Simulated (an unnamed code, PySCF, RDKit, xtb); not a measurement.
# C2H9BO2Si: which of the isomers drawn lies lowest?

A sample of isomers of C2H9BO2Si is drawn. Aim: find which of them has the lowest free energy at 298.15 K, then its properties. The sample is small against all isomers, and the most stable one of this formula need not be in it.

Plan: many cheap relaxations first (GFN2-xTB), then density-functional screening, relaxation at PBE0-D3(BJ)/def2-SVP, vibrations (at GFN2-xTB) and a final energy. The numbers are computed, not measured.

### Step 1. Possible bonding patterns

Isomers were taken from a list of plausible structures; this is a sample, not all of them. That gives 11 candidates.

| label | SMILES | spin |
| --- | --- | --- |
| c243 | C[SiH2]CB(O)O | singlet |
| c265 | B[SiH](OC)OC | singlet |
| c420 | CCOBO[SiH3] | singlet |
| c650 | COB(O)C[SiH3] | singlet |
| c726 | OB(O)CC[SiH3] | singlet |
| c733 | CC[SiH2]B(O)O | singlet |
| c736 | COBCO[SiH3] | singlet |
| c847 | COBO[SiH2]C | singlet |
| c859 | COB([SiH3])OC | singlet |
| c905 | COB[Si@H](C)O | singlet |
| c955 | BCO[SiH2]OC | singlet |

Candidates are built by distance geometry, with a force field where one applies, in up to four conformers (letters a to d).

### Step 2. First filter: tight binding

All 40 starts are relaxed the same way. One of them, c265d (taken from a list of plausible isomers, embedded by distance geometry and UFF), in full:

Input file start.xyz:

```xyz
15
c265d
C     -1.660862     0.878731    -0.080658
C      0.208732    -2.240602    -0.732419
B      1.588910     1.525277     0.639902
O     -0.774194     0.901178    -1.135810
O      0.489550    -1.273904     0.213867
Si     0.702326     0.259958    -0.575945
H      2.087827     2.520773     0.149966
H      1.181467     1.589939     1.728837
H      1.605698     0.075871    -1.726286
H     -1.393249     1.493636     0.795233
H     -1.961217    -0.166363     0.275244
H     -2.678019     1.340839    -0.460267
H      1.062290    -2.390204    -1.434201
H     -0.704287    -2.015086    -1.259961
H      0.044668    -3.223406    -0.196261
```

On the command line:

```
xtb start.xyz --gfn 2 --opt
```

What it wrote, shortened:

```text
* xtb version 6.7.1
[...]
          :  # basis functions                  39          :
[...]
          :  # electrons                        36          :
[...]
          :  Hamiltonian                  GFN2-xTB          :
[...]
          :  net charge                          0          :
          :  unpaired electrons                  0          :
[...]
   *** convergence criteria satisfied after 13 iterations ***
[...]
   *** GEOMETRY OPTIMIZATION CONVERGED AFTER 32 ITERATIONS ***
[...]
   *** convergence criteria satisfied after 3 iterations ***
[...]
         ::                     SUMMARY                     ::
         :::::::::::::::::::::::::::::::::::::::::::::::::::::
         :: total energy             -20.020544155242 Eh    ::
         :: gradient norm              0.000717473813 Eh/a0 ::
         :: HOMO-LUMO gap              2.472584592506 eV    ::
         ::.................................................::
         :: SCC energy               -20.199957819467 Eh    ::
         :: -> isotropic ES            0.067109905133 Eh    ::
         :: -> anisotropic ES          0.005350177583 Eh    ::
         :: -> anisotropic XC         -0.002023852326 Eh    ::
         :: -> dispersion             -0.008649012319 Eh    ::
         :: repulsion energy           0.179413664225 Eh    ::
         :: add. restraining           0.000000000000 Eh    ::
         :: total charge               0.000000000000 e     ::
         :::::::::::::::::::::::::::::::::::::::::::::::::::::
[...]
        18        2.0000           -0.3762753             -10.2390 (HOMO)
        19                         -0.2854095              -7.7664 (LUMO)
[...]
          | TOTAL ENERGY              -20.020544155242 Eh   |
          | GRADIENT NORM               0.000717473813 Eh/α |
          | HOMO-LUMO GAP               2.472584592506 eV   |
           -------------------------------------------------
[...]
```

### Step 3. The minima found

40 of the 40 relaxations converged; 6 ended on a minimum already found. 34 distinct structures remain, the lowest 22 here:

| label | start | SMILES after | spin | energy (kcal/mol) |
| --- | --- | --- | --- | --- |
| c420b | drawn | CCOBO[SiH3] | singlet | 0.0 |
| c420a | drawn | CCOBO[SiH3] | singlet | 2.0 |
| c847d | drawn | COBO[SiH2]C | singlet | 8.9 |
| c847c | drawn | COBO[SiH2]C | singlet | 10.6 |
| c847a | drawn | COBO[SiH2]C | singlet | 10.8 |
| c847b | drawn | COBO[SiH2]C | singlet | 10.8 |
| c736d | drawn | COBCO[SiH3] | singlet | 42.0 |
| c736a | drawn | COBCO[SiH3] | singlet | 44.8 |
| c736c | drawn | COBCO[SiH3] | singlet | 45.4 |
| c955d | drawn | BCO[SiH2]OC | singlet | 48.4 |
| c726d | drawn | OB(O)CC[SiH3] | singlet | 48.6 |
| c726a | drawn | OB(O)CC[SiH3] | singlet | 49.0 |
| c955b | drawn | BCO[SiH2]OC | singlet | 49.5 |
| c955c | drawn | BCO[SiH2]OC | singlet | 49.5 |
| c650c | drawn | COB(O)C[SiH3] | singlet | 49.7 |
| c726c | drawn | OB(O)CC[SiH3] | singlet | 49.9 |
| c726b | drawn | OB(O)CC[SiH3] | singlet | 49.9 |
| c650d | drawn | COB(O)C[SiH3] | singlet | 50.5 |
| c243b | drawn | C[SiH2]CB(O)O | singlet | 50.6 |
| c650a | drawn | COB(O)C[SiH3] | singlet | 50.8 |
| c243d | drawn | C[SiH2]CB(O)O | singlet | 50.8 |
| c243c | drawn | C[SiH2]CB(O)O | singlet | 50.8 |

### Step 4. Single points on the low minima

A choice of the minima (the low ones first, few conformers of a pattern, up to a cap) and the lowest that fell apart get a single point at r2SCAN-D4/def2-SVP on the tight-binding geometry, and one at HF/STO-3G for comparison. The lowest singlets are also tried as triplets at the same geometry (label ending in t). Within 30 kcal/mol but not screened, among others: c847a, c847b. The first, c420b:

Input file input.yaml:

```yaml
crystal:
  periodic: [false, false, false]
  atoms:
    - {symbol: C, position_ang: [-0.507219, 1.186677, 1.224071]}
    - {symbol: C, position_ang: [-1.061282, 0.930747, -0.173053]}
    - {symbol: B, position_ang: [0.791156, 0.492282, -1.702103]}
    - {symbol: O, position_ang: [-0.130616, 1.305565, -1.168867]}
    - {symbol: O, position_ang: [0.958161, -0.796782, -1.392872]}
    - {symbol: Si, position_ang: [0.709150, -2.219340, -0.690614]}
    - {symbol: H, position_ang: [0.378362, 0.578007, 1.391824]}
    - {symbol: H, position_ang: [-1.257069, 0.937848, 1.970558]}
    - {symbol: H, position_ang: [-0.233134, 2.233824, 1.329609]}
    - {symbol: H, position_ang: [-1.329519, -0.127500, -0.279965]}
    - {symbol: H, position_ang: [-1.953677, 1.543140, -0.341077]}
    - {symbol: H, position_ang: [1.485591, 0.982808, -2.514384]}
    - {symbol: H, position_ang: [-0.508793, -2.795903, -1.263714]}
    - {symbol: H, position_ang: [1.904466, -2.998920, -1.000264]}
    - {symbol: H, position_ang: [0.547062, -2.049484, 0.758911]}
basis:
  gaussian: {orbitals: def2-SVP}
hamiltonian: {xc: {name: r2SCAN}, dispersion: d4}
scf: {lower_state_search: off}
```

On the command line:

```
dft run input.yaml --threads 4 --pin off --max-ram 7830MiB --events-out events.jsonl --progress --plain --runs-dir runs
```

What it wrote, shortened:

```text
Warning: RAYON_NUM_THREADS=4 ignored (pool sized by the plan → 4); use --threads N
Functional definition: r2SCAN
  name "r2SCAN"
[...]
1474 factors; their error is unknown
[...]
mean field -14859.43405963 eV, -546.0741296054 hartree, gradient 7.4e-6 eV, S^2 0.000000; 0 other end points of the search recorded, 0 dependent functions left out
reference -14859.43407187 eV, -546.0741300551 hartree; 28, 28 occupied and 105, 105 virtual orbitals, 1474 factors
Total energy: -14859.51783935 eV, -546.0772084530 hartree
Checks for a lower state left out: stability, starts, cluster_reference, orbital_swaps, neighbouring_geometries, increment
```

Wall time 1.9 s (4 threads of Arm Neoverse V1, shared host); peak memory 0.17 GiB.

Relative energies in kcal/mol, each column from its lowest structure that stays in one piece:

| label | SMILES | spin | GFN2-xTB | HF/STO-3G | r2SCAN-D4/def2-SVP |
| --- | --- | --- | --- | --- | --- |
| c847c | COBO[SiH2]C | singlet | 10.6 | 0.0 | 0.0 |
| c847d | COBO[SiH2]C | singlet | 8.9 | 6.4 | 2.5 |
| c420a | CCOBO[SiH3] | singlet | 2.0 | 9.7 | 8.2 |
| c420b | CCOBO[SiH3] | singlet | 0.0 | 15.6 | 10.4 |
| c847ct | COBO[SiH2]C | triplet | – | – | 160.6 |
| c420at | CCOBO[SiH3] | triplet | – | – | 167.8 |

Measured from c847c, GFN2-xTB misplaces c420b by 21 kcal/mol against r2SCAN-D4/def2-SVP, so minima dropped on its energies alone could hide the lowest isomer.

### Step 5. Third filter: density-functional geometries

3 candidates are relaxed at PBE0-D3(BJ)/def2-SVP (chosen among the lowest in one piece, one conformer a pattern, with other spins of them). The first, c847c:

Input file input.yaml:

```yaml
crystal:
  periodic: [false, false, false]
  atoms:
    - {symbol: C, position_ang: [-2.470183, 3.606418, 0.373785]}
    - {symbol: C, position_ang: [0.844597, -1.398960, 2.352285]}
    - {symbol: B, position_ang: [-1.586689, 1.884516, 1.844743]}
    - {symbol: O, position_ang: [-1.614617, 2.531770, 0.665251]}
    - {symbol: O, position_ang: [-0.731550, 0.874599, 2.008168]}
    - {symbol: Si, position_ang: [0.437286, 0.065834, 1.218544]}
    - {symbol: H, position_ang: [-1.864248, 4.482997, 0.131702]}
    - {symbol: H, position_ang: [-3.078951, 3.344546, -0.495207]}
    - {symbol: H, position_ang: [-3.125219, 3.841131, 1.217250]}
    - {symbol: H, position_ang: [-2.298649, 2.179210, 2.743596]}
    - {symbol: H, position_ang: [-0.045900, -0.392326, -0.089212]}
    - {symbol: H, position_ang: [1.592145, 0.955838, 1.049635]}
    - {symbol: H, position_ang: [-0.015330, -2.047240, 2.500055]}
    - {symbol: H, position_ang: [1.174183, -1.068258, 3.333679]}
    - {symbol: H, position_ang: [1.640069, -2.000918, 1.923888]}
basis:
  gaussian: {orbitals: def2-SVP}
hamiltonian: {xc: pbe0, dispersion: d3bj}
relax: {f_tol: 0.006}
scf: {lower_state_search: "off"}
```

On the command line:

```
dft run input.yaml --threads 4 --pin off --max-ram 7830MiB --events-out events.jsonl --progress --plain --runs-dir runs
```

What it wrote, shortened:

```text
Warning: RAYON_NUM_THREADS=4 ignored (pool sized by the plan → 4); use --threads N
[...]
Functional definition: PBE0
  name "PBE0"
[...]
1434 factors; integrals over basis functions are off by at most 4.2e-4 eV
[...]
mean field -14853.20816111 eV, -545.8453320547 hartree, gradient 5.4e-6 eV, S^2 0.000000; 0 other end points of the search recorded, 0 dependent functions left out
[...]
Atom 11 at     1.341754     1.061488     1.014801 Å, force     0.000221    -0.000310    -0.001064 eV/Å
Atom 12 at     0.140689    -2.095550     2.507313 Å, force     0.000042     0.000084     0.000273 eV/Å
Atom 13 at     1.356425    -1.019660     3.244124 Å, force     0.000096     0.000620    -0.000272 eV/Å
Atom 14 at     1.733799    -1.887354     1.731362 Å, force     0.000250    -0.000377     0.000280 eV/Å
Dipole moment:    -0.023400     0.108224    -0.131080 e Å
Checks for a lower state left out: stability, starts, cluster_reference, orbital_swaps, neighbouring_geometries, increment
```

Wall time 31 s (4 threads of Arm Neoverse V1, shared host); peak memory 0.29 GiB.

Energy change by step (eV): 0.0000, -0.0977, -0.1168, -0.1207, -0.1319, -0.1354, -0.1353, -0.1390, -0.1394, -0.1397, -0.1400, -0.1401, -0.1401, -0.1401, -0.1401.

After the run. Bond lengths: C1–O4 1.401 Å, B3–O4 1.356 Å, B3–O5 1.353 Å, C2–Si6 1.864 Å, O5–Si6 1.686 Å, C1–H7 1.101 Å, C1–H8 1.101 Å, C1–H9 1.103 Å, B3–H10 1.213 Å, Si6–H11 1.493 Å, Si6–H12 1.493 Å, C2–H13 1.101 Å, C2–H14 1.101 Å, C2–H15 1.101 Å. Some angles: C1–O4–B3 123.0°, O4–B3–O5 118.8°, B3–O5–Si6 128.6°, C2–Si6–O5 106.8°, O4–C1–H7 109.7°, O4–C1–H8 109.7°, O4–C1–H9 111.9°, O4–B3–H10 121.1°, O5–B3–H10 120.0°, C2–Si6–H11 110.9°.

### Step 6. The relaxed candidates

| label | spin | r2SCAN-D4/def2-SVP (kcal/mol) | PBE0-D3(BJ)/def2-SVP, relaxed (kcal/mol) | time | note |
| --- | --- | --- | --- | --- | --- |
| c847c | singlet | 0.0 | 0.0 | 31 s |  |
| c420a | singlet | 8.2 | 7.2 | 43 s |  |
| c847ct | triplet | 160.6 | 106.8 | 3.5 min | fell apart (CO[B]O[SiH2]C.[H]) |

c847c: Bond lengths: C1–O4 1.401 Å, B3–O4 1.356 Å, B3–O5 1.353 Å, C2–Si6 1.864 Å, O5–Si6 1.686 Å, C1–H7 1.101 Å, C1–H8 1.101 Å, C1–H9 1.103 Å, B3–H10 1.213 Å, Si6–H11 1.493 Å, Si6–H12 1.493 Å, C2–H13 1.101 Å, C2–H14 1.101 Å, C2–H15 1.101 Å. Some angles: C1–O4–B3 123.0°, O4–B3–O5 118.8°, B3–O5–Si6 128.6°, C2–Si6–O5 106.8°, O4–C1–H7 109.7°, O4–C1–H8 109.7°, O4–C1–H9 111.9°, O4–B3–H10 121.1°, O5–B3–H10 120.0°, C2–Si6–H11 110.9°.

c420a: Bond lengths: C1–C2 1.512 Å, C2–O4 1.411 Å, B3–O4 1.354 Å, B3–O5 1.356 Å, O5–Si6 1.681 Å, C1–H7 1.100 Å, C1–H8 1.101 Å, C1–H9 1.101 Å, C2–H10 1.104 Å, C2–H11 1.102 Å, B3–H12 1.212 Å, Si6–H13 1.489 Å, Si6–H14 1.491 Å, Si6–H15 1.492 Å. Some angles: C1–C2–O4 110.8°, C2–O4–B3 123.0°, O4–B3–O5 118.5°, B3–O5–Si6 127.2°, C1–C2–H10 110.7°, C1–C2–H11 110.4°, O4–C2–H10 110.0°, O4–C2–H11 107.4°, C2–C1–H7 110.6°, C2–C1–H8 110.9°.

c847ct: Bond lengths: C1–O4 1.406 Å, B3–O4 1.347 Å, B3–O5 1.341 Å, C2–Si6 1.862 Å, O5–Si6 1.694 Å, C1–H7 1.101 Å, C1–H8 1.101 Å, C1–H9 1.102 Å, Si6–H11 1.493 Å, Si6–H12 1.493 Å, C2–H13 1.101 Å, C2–H14 1.101 Å, C2–H15 1.101 Å. Some angles: C1–O4–B3 123.8°, O4–B3–O5 122.3°, B3–O5–Si6 130.1°, C2–Si6–O5 106.8°, O4–C1–H7 109.4°, O4–C1–H8 109.4°, O4–C1–H9 111.7°, C2–Si6–H11 111.2°, C2–Si6–H12 111.3°, O5–Si6–H11 109.0°.

### Step 7. Are they minima? Harmonic frequencies

The lowest few in one piece go on as finalists (c847ct drops out). In this search the thermal terms come from GFN2-xTB at its own nearest minimum. The first, c847c:

Input file start.xyz:

```xyz
15
c847c
C     -2.314327     3.567528     0.343429
C      0.937615    -1.368744     2.288020
B     -1.712203     1.848646     1.941807
O     -1.553469     2.460569     0.742745
O     -0.932730     0.783045     2.239414
Si     0.268348     0.063058     1.300035
H     -1.647742     4.416888     0.126283
H     -2.870197     3.324146    -0.575720
H     -3.034174     3.873091     1.120975
H     -2.535190     2.240938     2.741710
H     -0.321654    -0.408933     0.011863
H      1.341754     1.061488     1.014801
H      0.140689    -2.095550     2.507313
H      1.356425    -1.019660     3.244124
H      1.733799    -1.887354     1.731362
```

On the command line:

```
xtb start.xyz --gfn 2 --ohess tight
```

What it wrote, shortened:

```text
[...]
         ::                     SUMMARY                     ::
         :::::::::::::::::::::::::::::::::::::::::::::::::::::
         :: total energy             -20.104204942958 Eh    ::
         :: gradient norm              0.000085690171 Eh/a0 ::
         :: HOMO-LUMO gap              5.859250606919 eV    ::
         ::.................................................::
         :: SCC energy               -20.299125312058 Eh    ::
         :: -> isotropic ES            0.079060169857 Eh    ::
         :: -> anisotropic ES          0.002572371815 Eh    ::
         :: -> anisotropic XC          0.001068165401 Eh    ::
         :: -> dispersion             -0.007937317208 Eh    ::
         :: repulsion energy           0.194920369100 Eh    ::
         :: add. restraining           0.000000000000 Eh    ::
         :: total charge              -0.000000000000 e     ::
         :::::::::::::::::::::::::::::::::::::::::::::::::::::
[...]
          | TOTAL ENERGY              -20.104204942959 Eh   |
          | TOTAL ENTHALPY            -19.982731761661 Eh   |
          | TOTAL FREE ENERGY         -20.027930602044 Eh   |
          | GRADIENT NORM               0.000085685745 Eh/α |
[...]
```

### Step 8. Zero-point energy and free-energy terms

As xtb prints them, at 298.15 K, with its own treatment of low modes:

| label | SMILES | spin | lowest mode (cm⁻¹) | zero-point (kcal/mol) | G − E (kcal/mol) |
| --- | --- | --- | --- | --- | --- |
| c847c | COBO[SiH2]C | singlet | 14 | 69.6 | 47.9 |
| c420a | CCOBO[SiH3] | singlet | 26i | 69.0 | 48.2 |

c420a keeps an imaginary mode, a small one that points to a nearly free motion; the harmonic terms are rough for it.

### Step 9. Last filter: a higher level

Single points at CCSD(T)/def2-SVP + MP2/def2-TZVPP - MP2/def2-SVP on the refined geometries decide the order.

c847c, CCSD(T)/def2-SVP:

Input file input.yaml:

```yaml
crystal:
  periodic: [false, false, false]
  atoms:
    - {symbol: C, position_ang: [-2.314327, 3.567528, 0.343429]}
    - {symbol: C, position_ang: [0.937615, -1.368744, 2.288020]}
    - {symbol: B, position_ang: [-1.712203, 1.848646, 1.941807]}
    - {symbol: O, position_ang: [-1.553469, 2.460569, 0.742745]}
    - {symbol: O, position_ang: [-0.932730, 0.783045, 2.239414]}
    - {symbol: Si, position_ang: [0.268348, 0.063058, 1.300035]}
    - {symbol: H, position_ang: [-1.647742, 4.416888, 0.126283]}
    - {symbol: H, position_ang: [-2.870197, 3.324146, -0.575720]}
    - {symbol: H, position_ang: [-3.034174, 3.873091, 1.120975]}
    - {symbol: H, position_ang: [-2.535190, 2.240938, 2.741710]}
    - {symbol: H, position_ang: [-0.321654, -0.408933, 0.011863]}
    - {symbol: H, position_ang: [1.341754, 1.061488, 1.014801]}
    - {symbol: H, position_ang: [0.140689, -2.095550, 2.507313]}
    - {symbol: H, position_ang: [1.356425, -1.019660, 3.244124]}
    - {symbol: H, position_ang: [1.733799, -1.887354, 1.731362]}
basis:
  gaussian:
    orbitals: def2-SVP
correlation:
  method: ccsd_t
  frozen_orbitals: {B: 1, H: 0, Si: 5, C: 1, O: 1}
```

On the command line:

```
dft run input.yaml --threads 4 --pin off --max-ram 7830MiB --events-out events.jsonl --progress --plain --runs-dir runs
```

What it wrote, shortened:

```text
Warning: RAYON_NUM_THREADS=4 ignored (pool sized by the plan → 4); use --threads N
Functional definition: HF
  name "HF"
[...]
1324 factors; integrals over basis functions are off by at most 1.4e-3 eV
[...]
mean field -14807.98211155 eV, -544.1833053888 hartree, gradient 1.1e-6 eV, S^2 0.000000; 0 other end points of the search recorded, 0 dependent functions left out
10 core orbitals not correlated: weight in the atoms' cores, before any rotation towards them, 1.000 or more for the frozen orbitals, at most 0.000 for the correlated occupied ones
reference -14807.98211155 eV, -544.1833053888 hartree; 18, 18 occupied and 105, 105 virtual orbitals, 1324 factors
second order -22.66939828 eV of doubles, -0.00000000 eV of singles
cycle   1  -23.65329172 eV  change   -9.8e-1 eV  update   1.1e-1
[...]
cycle   9  -24.43242411 eV  change   -1.1e-5 eV  update   1.8e-5
perturbative correction -0.62805511 eV, -0.0230805994 hartree
Total energy: -14833.04259077 eV, -545.1042610133 hartree
```

Wall time 21 s (4 threads of Arm Neoverse V1, shared host); peak memory 0.95 GiB.

### Step 10. c847c at MP2/def2-TZVPP

Input file input.yaml:

```yaml
crystal:
  periodic: [false, false, false]
  atoms:
    - symbol: C
      position_ang: [-2.314327, 3.567528, 0.343429]
    - symbol: C
      position_ang: [0.937615, -1.368744, 2.288020]
    - symbol: B
      position_ang: [-1.712203, 1.848646, 1.941807]
    - symbol: O
      position_ang: [-1.553469, 2.460569, 0.742745]
    - symbol: O
      position_ang: [-0.932730, 0.783045, 2.239414]
    - symbol: Si
      position_ang: [0.268348, 0.063058, 1.300035]
    - symbol: H
      position_ang: [-1.647742, 4.416888, 0.126283]
    - symbol: H
      position_ang: [-2.870197, 3.324146, -0.575720]
    - symbol: H
      position_ang: [-3.034174, 3.873091, 1.120975]
    - symbol: H
      position_ang: [-2.535190, 2.240938, 2.741710]
    - symbol: H
      position_ang: [-0.321654, -0.408933, 0.011863]
    - symbol: H
      position_ang: [1.341754, 1.061488, 1.014801]
    - symbol: H
      position_ang: [0.140689, -2.095550, 2.507313]
    - symbol: H
      position_ang: [1.356425, -1.019660, 3.244124]
    - symbol: H
      position_ang: [1.733799, -1.887354, 1.731362]
basis:
  gaussian: {orbitals: def2-TZVPP}
correlation: {method: mp2, frozen_orbitals: {B: 1, H: 0, Si: 5, C: 1, O: 1}}
```

On the command line:

```
dft run input.yaml --threads 4 --pin off --max-ram 7830MiB --events-out events.jsonl --progress --plain --runs-dir runs
```

What it wrote, shortened:

```text
Warning: RAYON_NUM_THREADS=4 ignored (pool sized by the plan → 4); use --threads N
Functional definition: HF
  name "HF"
[...]
1903 factors; integrals over basis functions are off by at most 9.1e-4 eV
[...]
mean field -14819.04550093 eV, -544.5898774495 hartree, gradient 2.2e-6 eV, S^2 0.000000; 0 other end points of the search recorded, 0 dependent functions left out
10 core orbitals not correlated: weight in the atoms' cores, before any rotation towards them, 1.000 or more for the frozen orbitals, at most 0.000 for the correlated occupied ones
reference -14819.04550093 eV, -544.5898774495 hartree; 18, 18 occupied and 295, 295 virtual orbitals, 1903 factors
second order -28.38536863 eV of doubles, -0.00000000 eV of singles
Total energy: -14847.43086957 eV, -545.6330205065 hartree
```

Wall time 7.2 s (4 threads of Arm Neoverse V1, shared host); peak memory 0.94 GiB.

[end of part 1 of 2]
